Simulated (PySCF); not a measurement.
**C₂H₃BBrFO₂: core binding energies at several levels of theory**

How much do the core binding energies of C₂H₃BBrFO₂ (`F[C@H]1COB(Br)O1`) depend on the level of theory, and what does each level cost?

Programs: PySCF 2.14.0, with density-fitted response routines of our own. Each step states its level of theory. These are calculated values for one molecule in the gas phase, unless marked as measured. Atoms are numbered from 0 throughout.

### 1 The starting structure

10 atoms, charge 0, multiplicity 1; geometry from: GFN2-xTB. The atoms were then displaced at random by about 0.01 Å, so the start is not that level's minimum.

Bonds of the start (Å): F0–C1 1.38, C1–C2 1.55, C2–O3 1.46, O3–B4 1.35, B4–Br5 1.84, B4–O6 1.36, O6–C1 1.39, C1–H7 1.08, C2–H8 1.12, C2–H9 1.07.

### 2 Relaxing the molecule at PBE0-D3(BJ)/def2-SVP

The job: settings as JSON, then the geometry in Å.

```
{"job": {"xc": "PBE0", "basis": "def2-SVP", "d3": "d3bj", "grid": 1, "shake": 0.01, "kind": "geom"}, "charge": 0, "multiplicity": 1}
F     -1.010100    -1.129400     1.385630
C     -0.772780    -0.644400     0.119010
C     -0.536800     0.883930     0.157500
O      0.888280     1.024810    -0.144540
B      1.357500    -0.210590    -0.418940
Br     3.106210    -0.506600    -0.902270
O      0.426550    -1.198710    -0.325060
H     -1.590860    -0.953940    -0.512540
H     -0.710350     1.286170     1.185880
H     -1.107210     1.427800    -0.565710
```

The run is started by

```console
> OMP_NUM_THREADS=1 python probes_run.py task.json out
```

One launch serves the whole session: the jobs run in the order shown.

Log:

```text
step   0  E = -2926.19888055  max force = 0.037158
step   1  E = -2926.20182833  max force = 0.011107
step   2  E = -2926.20349243  max force = 0.003336
step   3  E = -2926.20365960  max force = 0.001076
step   4  E = -2926.20368074  max force = 0.000328
step   5  E = -2926.20368844  max force = 0.000572
step   6  E = -2926.20369430  max force = 0.000491
step   7  E = -2926.20369901  max force = 0.000336
optimisation converged
```

Wall time 60 s (1 thread of Arm Neoverse V1, shared host); peak memory 0.51 GiB.

Along the way:

| step | energy from step 0 (eV) | largest force component (eV/Å) |
| --- | --- | --- |
| 0 | 0.0000 | 1.9107 |
| 1 | -0.0802 | 0.5711 |
| 2 | -0.1255 | 0.1715 |
| 3 | -0.1300 | 0.0553 |
| 4 | -0.1306 | 0.0169 |
| 5 | -0.1308 | 0.0294 |
| 6 | -0.1310 | 0.0252 |
| 7 | -0.1311 | 0.0173 |

Close pairs (by a distance rule), those that changed most:

| bond | before (Å) | after (Å) | change (Å) |
| --- | --- | --- | --- |
| B4–Br5 | 1.838 | 1.897 | +0.059 |
| C2–O3 | 1.464 | 1.417 | -0.046 |
| C2–H9 | 1.070 | 1.101 | +0.032 |
| C1–H7 | 1.079 | 1.101 | +0.023 |
| C2–H8 | 1.118 | 1.100 | -0.018 |
| F0–C1 | 1.377 | 1.361 | -0.016 |
| C1–C2 | 1.547 | 1.534 | -0.013 |
| B4–O6 | 1.361 | 1.371 | +0.010 |

The end geometry stands in the next job.

| at the end point | value |
| --- | --- |
| point group (found at 0.08 Å tolerance) | C1 |
| rotational constants (GHz, main isotopes) | 5.036, 0.878, 0.794 |
| dipole moment (D) | 2.93 |

### 3 Core-electron binding energies: SCAN, X2C

The job: settings as JSON, then the geometry in Å.

```
{"job": {"kind": "xps"}, "charge": 0, "multiplicity": 1}
F     -1.121395    -1.273447     1.058115
C     -0.724847    -0.677260    -0.099328
C     -0.590280     0.837203     0.103734
O      0.802908     1.066950     0.227636
B      1.424311    -0.089107    -0.107030
Br     3.310179    -0.284405    -0.177611
O      0.561519    -1.108937    -0.414182
H     -1.427472    -0.983976    -0.890234
H     -1.114801     1.146476     1.019266
H     -0.983784     1.409340    -0.751242
```

Level: delta-SCF UKS SCAN, pcX-2 on the ionised atom, pcseg-1 elsewhere, spin-free X2C.

Log:

```text
ground state, core basis on atom 0 (F), 157 functions
  cycle   1  E = -2951.88074276  |g| = 8.98e-01
  cycle   2  E = -2951.60269198  |g| = 1.56e+00
  cycle   3  E = -2952.01337243  |g| = 1.04e-01
  cycle   4  E = -2952.01481743  |g| = 6.93e-02
  cycle   5  E = -2952.01567244  |g| = 1.94e-02
  cycle   6  E = -2952.01574043  |g| = 5.50e-03
  cycle   7  E = -2952.01574328  |g| = 1.67e-03
  cycle   8  E = -2952.01574452  |g| = 4.52e-04
  E(ground) = -2952.17267205 Eh
hole in F 1s of atom 0
  cycle   1  E = -2925.64470885  |g| = 2.58e+00
  cycle   2  E = -2923.62633507  |g| = 2.60e+00
  cycle   3  E = -2925.82647867  |g| = 1.12e+00
  cycle   4  E = -2926.50262864  |g| = 3.16e-01
  cycle   5  E = -2926.51302027  |g| = 2.42e-01
  cycle   6  E = -2926.53265892  |g| = 8.78e-02
  cycle   7  E = -2926.53554375  |g| = 1.36e-02
  cycle   8  E = -2926.53560941  |g| = 6.22e-03
  cycle   9  E = -2926.53563555  |g| = 1.81e-03
  cycle  10  E = -2926.53563363  |g| = 7.14e-04
  cycle  11  E = -2926.53563379  |g| = 3.21e-04
  E(ion) = -2926.69835233 Eh   <S^2> = 0.7571   hole on atom = 1.000   binding energy = 693.192 eV
ground state, core basis on atom 1 (C), 157 functions
  cycle   1  E = -2951.97787241  |g| = 9.74e-02
  cycle   2  E = -2951.97587362  |g| = 1.37e-01
  cycle   3  E = -2951.97876858  |g| = 2.00e-02
  cycle   4  E = -2951.97882245  |g| = 7.75e-03
  cycle   5  E = -2951.97883102  |g| = 1.75e-03
  cycle   6  E = -2951.97883457  |g| = 4.26e-04
  E(ground) = -2952.13304061 Eh
hole in C 1s of atom 1
  cycle   1  E = -2940.57524478  |g| = 1.50e+00
  cycle   2  E = -2933.19432147  |g| = 3.48e+00
  cycle   3  E = -2940.61375050  |g| = 1.02e+00
  cycle   4  E = -2940.99770641  |g| = 5.83e-01
  cycle   5  E = -2941.10825434  |g| = 2.00e-01
  cycle   6  E = -2941.12037321  |g| = 9.56e-02
  cycle   7  E = -2941.12405980  |g| = 2.89e-02
  cycle   8  E = -2941.12432952  |g| = 9.90e-03
  cycle   9  E = -2941.12437756  |g| = 3.94e-03
  cycle  10  E = -2941.12438004  |g| = 2.32e-03
  cycle  11  E = -2941.12438834  |g| = 1.14e-03
  cycle  12  E = -2941.12438596  |g| = 4.16e-04
  E(ion) = -2941.27887903 Eh   <S^2> = 0.7737   hole on atom = 1.000   binding energy = 295.357 eV
ground state, core basis on atom 2 (C), 157 functions
  cycle   1  E = -2951.97461932  |g| = 5.90e-02
  cycle   2  E = -2951.97463027  |g| = 2.01e-02
  cycle   3  E = -2951.97461897  |g| = 2.16e-02
  cycle   4  E = -2951.97471370  |g| = 3.48e-03
  cycle   5  E = -2951.97471626  |g| = 1.20e-03
  cycle   6  E = -2951.97471919  |g| = 2.00e-04
  E(ground) = -2952.12923885 Eh
hole in C 1s of atom 2
  cycle   1  E = -2940.64202563  |g| = 1.51e+00
  cycle   2  E = -2937.57293434  |g| = 2.65e+00
  cycle   3  E = -2940.80902475  |g| = 9.04e-01
  cycle   4  E = -2941.10503839  |g| = 4.94e-01
  cycle   5  E = -2941.18851963  |g| = 1.53e-01
  cycle   6  E = -2941.19540982  |g| = 7.72e-02
  cycle   7  E = -2941.19778352  |g| = 2.27e-02
  cycle   8  E = -2941.19797142  |g| = 7.91e-03
  cycle   9  E = -2941.19800413  |g| = 3.51e-03
  cycle  10  E = -2941.19801275  |g| = 1.77e-03
  cycle  11  E = -2941.19801623  |g| = 9.99e-04
  cycle  12  E = -2941.19801560  |g| = 3.13e-04
  E(ion) = -2941.35149102 Eh   <S^2> = 0.7741   hole on atom = 1.000   binding energy = 293.277 eV
ground state, core basis on atom 3 (O), 157 functions
  cycle   1  E = -2952.00123969  |g| = 9.98e-02
  cycle   2  E = -2952.00021977  |g| = 8.72e-02
  cycle   3  E = -2952.00090818  |g| = 6.18e-02
  cycle   4  E = -2952.00155927  |g| = 8.12e-03
  cycle   5  E = -2952.00158138  |g| = 1.33e-03
  cycle   6  E = -2952.00157816  |g| = 4.23e-04
  E(ground) = -2952.15372124 Eh
hole in O 1s of atom 3
  cycle   1  E = -2931.35449897  |g| = 2.23e+00
  cycle   2  E = -2930.56788256  |g| = 2.37e+00
  cycle   3  E = -2932.03828293  |g| = 5.63e-01
  cycle   4  E = -2932.09879373  |g| = 4.03e-01
  cycle   5  E = -2932.17314296  |g| = 7.86e-02
  cycle   6  E = -2932.17468907  |g| = 4.02e-02
  cycle   7  E = -2932.17534785  |g| = 1.01e-02
  cycle   8  E = -2932.17539010  |g| = 4.18e-03
  cycle   9  E = -2932.17539862  |g| = 1.40e-03
  cycle  10  E = -2932.17539731  |g| = 6.84e-04
  cycle  11  E = -2932.17539799  |g| = 2.15e-04
  E(ion) = -2932.32725853 Eh   <S^2> = 0.7620   hole on atom = 1.000   binding energy = 539.506 eV
ground state, core basis on atom 4 (B), 157 functions
  cycle   1  E = -2951.96904611  |g| = 9.85e-02
  cycle   2  E = -2951.96575369  |g| = 1.59e-01
  cycle   3  E = -2951.97044880  |g| = 1.97e-02
  cycle   4  E = -2951.97048421  |g| = 1.46e-02
  cycle   5  E = -2951.97052571  |g| = 2.02e-03
  cycle   6  E = -2951.97052781  |g| = 6.51e-04
  cycle   7  E = -2951.97052885  |g| = 1.17e-04
  E(ground) = -2952.12684088 Eh
hole in B 1s of atom 4
  cycle   1  E = -2944.26728608  |g| = 1.19e+00
  cycle   2  E = -2942.68635263  |g| = 2.08e+00
  cycle   3  E = -2944.56202035  |g| = 4.39e-01
  cycle   4  E = -2944.63086150  |g| = 2.99e-01
  cycle   5  E = -2944.66815978  |g| = 1.13e-01
  cycle   6  E = -2944.67302344  |g| = 1.85e-02
  cycle   7  E = -2944.67311405  |g| = 1.58e-02
  cycle   8  E = -2944.67319322  |g| = 8.99e-03
  cycle   9  E = -2944.67323574  |g| = 4.45e-03
  cycle  10  E = -2944.67324646  |g| = 2.25e-03
  cycle  11  E = -2944.67325418  |g| = 8.96e-04
  cycle  12  E = -2944.67325397  |g| = 3.87e-04
  E(ion) = -2944.82625287 Eh   <S^2> = 0.7875   hole on atom = 1.000   binding energy = 198.659 eV
ground state, core basis on atom 6 (O), 157 functions
  cycle   1  E = -2952.00098156  |g| = 1.04e-01
  cycle   2  E = -2951.99961715  |g| = 1.02e-01
  cycle   3  E = -2952.00084822  |g| = 5.85e-02
  cycle   4  E = -2952.00141978  |g| = 1.00e-02
  cycle   5  E = -2952.00143619  |g| = 1.45e-03
  cycle   6  E = -2952.00143924  |g| = 4.84e-04
  E(ground) = -2952.15356089 Eh
hole in O 1s of atom 6
  cycle   1  E = -2931.35058244  |g| = 2.23e+00
  cycle   2  E = -2930.52996249  |g| = 2.41e+00
  cycle   3  E = -2931.99818732  |g| = 6.59e-01
  cycle   4  E = -2932.08544670  |g| = 4.73e-01
  cycle   5  E = -2932.16789901  |g| = 8.19e-02
  cycle   6  E = -2932.16933388  |g| = 4.93e-02
  cycle   7  E = -2932.17049577  |g| = 9.68e-03
  cycle   8  E = -2932.17052190  |g| = 5.28e-03
  cycle   9  E = -2932.17053320  |g| = 1.54e-03
  cycle  10  E = -2932.17053506  |g| = 5.44e-04
  cycle  11  E = -2932.17053496  |g| = 1.89e-04
  E(ion) = -2932.32231367 Eh   <S^2> = 0.7619   hole on atom = 1.000   binding energy = 539.636 eV
```

It took 39 s on 1 thread of Arm Neoverse V1, shared host; peak memory 0.54 GiB.

The holes in one table. −ε is the ground-state orbital energy:

| hole | stands for | environment | ΔSCF (eV) | −ε (eV) | ⟨S²⟩ |
| --- | --- | --- | --- | --- | --- |
| F1s on F0 | F0 | fluorine on an sp3 carbon | 693.19 | 667.2 | 0.757 |
| C1s on C1 | C1 | sp3 CH bonded to F and O | 295.36 | 278.0 | 0.774 |
| C1s on C2 | C2 | sp3 CH2 bonded to O | 293.28 | 276.0 | 0.774 |
| O1s on O3 | O3 | oxygen bonded to C, B, in a 5-membered ring | 539.51 | 517.8 | 0.762 |
| B1s on B4 | B4 | boron bonded to Br, 2 O, in a 5-membered ring | 198.66 | 182.7 | 0.788 |
| O1s on O6 | O6 | oxygen bonded to C, B, in a 5-membered ring | 539.64 | 517.9 | 0.762 |

### 4 Core-electron binding energies: B3LYP, X2C

Settings changed since step 3:

```diff
@@ -1,2 +1,2 @@
-{"job": {"kind": "xps"}, "charge": 0, "multiplicity": 1}
+{"job": {"kind": "xps", "xc": "B3LYP"}, "charge": 0, "multiplicity": 1}
 F     -1.121395    -1.273447     1.058115
```

With the program's defaults for keys left out, this is: delta-SCF UKS B3LYP, pcX-2 on the ionised atom, pcseg-1 elsewhere, spin-free X2C.

Log:

```text
ground state, core basis on atom 0 (F), 157 functions
  cycle   1  E = -2952.05080121  |g| = 9.25e-01
  cycle   2  E = -2951.82899428  |g| = 1.48e+00
  cycle   3  E = -2952.19850614  |g| = 7.37e-02
  cycle   4  E = -2952.19917527  |g| = 4.98e-02
  cycle   5  E = -2952.19963417  |g| = 1.36e-02
  cycle   6  E = -2952.19966608  |g| = 3.69e-03
  cycle   7  E = -2952.19966900  |g| = 6.45e-04
  cycle   8  E = -2952.19966837  |g| = 1.63e-04
  E(ground) = -2952.20325099 Eh
hole in F 1s of atom 0
  cycle   1  E = -2925.83951419  |g| = 2.60e+00
  cycle   2  E = -2924.84868115  |g| = 2.49e+00
  cycle   3  E = -2926.44436426  |g| = 7.49e-01
  cycle   4  E = -2926.71016824  |g| = 2.74e-01
  cycle   5  E = -2926.73432649  |g| = 9.69e-02
  cycle   6  E = -2926.73707280  |g| = 4.18e-02
  cycle   7  E = -2926.73771501  |g| = 6.79e-03
  cycle   8  E = -2926.73773470  |g| = 1.85e-03
  cycle   9  E = -2926.73773676  |g| = 8.41e-04
  cycle  10  E = -2926.73773591  |g| = 2.34e-04
  E(ion) = -2926.74137476 Eh   <S^2> = 0.7550   hole on atom = 1.000   binding energy = 692.853 eV
ground state, core basis on atom 1 (C), 157 functions
  cycle   1  E = -2952.15520235  |g| = 7.73e-02
  cycle   2  E = -2952.15421638  |g| = 1.03e-01
  cycle   3  E = -2952.15589271  |g| = 1.04e-02
  cycle   4  E = -2952.15590541  |g| = 5.04e-03
  cycle   5  E = -2952.15590887  |g| = 7.93e-04
  cycle   6  E = -2952.15590958  |g| = 1.77e-04
  E(ground) = -2952.15962201 Eh
hole in C 1s of atom 1
  cycle   1  E = -2940.75594962  |g| = 1.51e+00
  cycle   2  E = -2933.91535096  |g| = 3.49e+00
  cycle   3  E = -2940.94828644  |g| = 8.49e-01
  cycle   4  E = -2941.21927418  |g| = 4.78e-01
  cycle   5  E = -2941.29046875  |g| = 1.60e-01
  cycle   6  E = -2941.29898870  |g| = 5.43e-02
  cycle   7  E = -2941.30006710  |g| = 1.98e-02
  cycle   8  E = -2941.30020231  |g| = 5.07e-03
  cycle   9  E = -2941.30021558  |g| = 2.00e-03
  cycle  10  E = -2941.30021661  |g| = 7.90e-04
  cycle  11  E = -2941.30021838  |g| = 5.35e-04
  cycle  12  E = -2941.30021813  |g| = 1.75e-04
  E(ion) = -2941.30394254 Eh   <S^2> = 0.7620   hole on atom = 1.000   binding energy = 295.398 eV
ground state, core basis on atom 2 (C), 157 functions
  cycle   1  E = -2952.15204443  |g| = 4.61e-02
  cycle   2  E = -2952.15201044  |g| = 2.65e-02
  cycle   3  E = -2952.15209623  |g| = 1.62e-02
  cycle   4  E = -2952.15214392  |g| = 3.36e-03
  cycle   5  E = -2952.15214489  |g| = 4.09e-04
  E(ground) = -2952.15571717 Eh
hole in C 1s of atom 2
  cycle   1  E = -2940.82338742  |g| = 1.51e+00
  cycle   2  E = -2938.16331028  |g| = 2.56e+00
  cycle   3  E = -2941.08813296  |g| = 7.78e-01
  cycle   4  E = -2941.31035210  |g| = 4.11e-01
  cycle   5  E = -2941.36747741  |g| = 1.17e-01
  cycle   6  E = -2941.37205148  |g| = 4.37e-02
  cycle   7  E = -2941.37277992  |g| = 1.45e-02
  cycle   8  E = -2941.37285622  |g| = 3.42e-03
  cycle   9  E = -2941.37286490  |g| = 1.48e-03
  cycle  10  E = -2941.37286331  |g| = 5.88e-04
  cycle  11  E = -2941.37286440  |g| = 3.13e-04
  E(ion) = -2941.37638405 Eh   <S^2> = 0.7614   hole on atom = 1.000   binding energy = 293.321 eV
ground state, core basis on atom 3 (O), 157 functions
  cycle   1  E = -2952.17783518  |g| = 6.95e-02
  cycle   2  E = -2952.17753673  |g| = 5.24e-02
  cycle   3  E = -2952.17779223  |g| = 3.55e-02
  cycle   4  E = -2952.17799739  |g| = 4.17e-03
  cycle   5  E = -2952.17800055  |g| = 6.65e-04
  cycle   6  E = -2952.17800062  |g| = 1.98e-04
  E(ground) = -2952.18147691 Eh
hole in O 1s of atom 3
  cycle   1  E = -2931.54419455  |g| = 2.24e+00
  cycle   2  E = -2931.01408886  |g| = 2.26e+00
  cycle   3  E = -2932.29102557  |g| = 4.20e-01
  cycle   4  E = -2932.32513519  |g| = 2.80e-01
  cycle   5  E = -2932.36041119  |g| = 4.94e-02
  cycle   6  E = -2932.36104436  |g| = 2.17e-02
  cycle   7  E = -2932.36124915  |g| = 3.75e-03
  cycle   8  E = -2932.36125724  |g| = 1.40e-03
  cycle   9  E = -2932.36125745  |g| = 5.16e-04
  cycle  10  E = -2932.36125776  |g| = 2.21e-04
  E(ion) = -2932.36465874 Eh   <S^2> = 0.7569   hole on atom = 1.000   binding energy = 539.243 eV
ground state, core basis on atom 4 (B), 157 functions
  cycle   1  E = -2952.14986881  |g| = 5.99e-02
  cycle   2  E = -2952.14911595  |g| = 8.24e-02
  cycle   3  E = -2952.15035045  |g| = 1.16e-02
  cycle   4  E = -2952.15036379  |g| = 7.08e-03
  cycle   5  E = -2952.15037370  |g| = 8.80e-04
  cycle   6  E = -2952.15037405  |g| = 2.53e-04
  E(ground) = -2952.15392774 Eh
hole in B 1s of atom 4
  cycle   1  E = -2944.42764291  |g| = 1.19e+00
  cycle   2  E = -2943.21702717  |g| = 1.91e+00
  cycle   3  E = -2944.75487457  |g| = 3.74e-01
  cycle   4  E = -2944.82027675  |g| = 1.86e-01
  cycle   5  E = -2944.83652617  |g| = 8.57e-02
  cycle   6  E = -2944.83920443  |g| = 1.13e-02
  cycle   7  E = -2944.83926208  |g| = 3.63e-03
  cycle   8  E = -2944.83926963  |g| = 1.81e-03
  cycle   9  E = -2944.83927337  |g| = 1.30e-03
  cycle  10  E = -2944.83927318  |g| = 5.73e-04
  cycle  11  E = -2944.83927144  |g| = 1.15e-04
  E(ion) = -2944.84286459 Eh   <S^2> = 0.7633   hole on atom = 1.000   binding energy = 198.944 eV
ground state, core basis on atom 6 (O), 157 functions
  cycle   1  E = -2952.17761156  |g| = 6.96e-02
  cycle   2  E = -2952.17731151  |g| = 5.13e-02
  cycle   3  E = -2952.17754173  |g| = 3.71e-02
  cycle   4  E = -2952.17777507  |g| = 3.82e-03
  cycle   5  E = -2952.17777620  |g| = 7.22e-04
  cycle   6  E = -2952.17777755  |g| = 1.97e-04
  E(ground) = -2952.18131463 Eh
hole in O 1s of atom 6
  cycle   1  E = -2931.54076837  |g| = 2.24e+00
  cycle   2  E = -2930.96738958  |g| = 2.30e+00
  cycle   3  E = -2932.26584672  |g| = 4.90e-01
  cycle   4  E = -2932.30933773  |g| = 3.50e-01
  cycle   5  E = -2932.35541993  |g| = 5.11e-02
  cycle   6  E = -2932.35607673  |g| = 2.52e-02
  cycle   7  E = -2932.35636262  |g| = 4.36e-03
  cycle   8  E = -2932.35636638  |g| = 1.74e-03
  cycle   9  E = -2932.35636693  |g| = 5.96e-04
  cycle  10  E = -2932.35636609  |g| = 1.98e-04
  E(ion) = -2932.35998821 Eh   <S^2> = 0.7569   hole on atom = 1.000   binding energy = 539.366 eV
```

Wall time 64 s (1 thread of Arm Neoverse V1, shared host); peak memory 0.65 GiB.

Binding energies by hole, beside the orbital energy of the ground state; the difference holds orbital relaxation and, for a density functional, its self-interaction error:

| hole | stands for | environment | ΔSCF (eV) | −ε (eV) | ⟨S²⟩ |
| --- | --- | --- | --- | --- | --- |
| F1s on F0 | F0 | fluorine on an sp3 carbon | 692.85 | 672.6 | 0.755 |
| C1s on C1 | C1 | sp3 CH bonded to F and O | 295.40 | 281.3 | 0.762 |
| C1s on C2 | C2 | sp3 CH2 bonded to O | 293.32 | 279.4 | 0.761 |
| O1s on O3 | O3 | oxygen bonded to C, B, in a 5-membered ring | 539.24 | 522.1 | 0.757 |
| B1s on B4 | B4 | boron bonded to Br, 2 O, in a 5-membered ring | 198.94 | 186.4 | 0.763 |
| O1s on O6 | O6 | oxygen bonded to C, B, in a 5-membered ring | 539.37 | 522.2 | 0.757 |

[end of part 1 of 4]
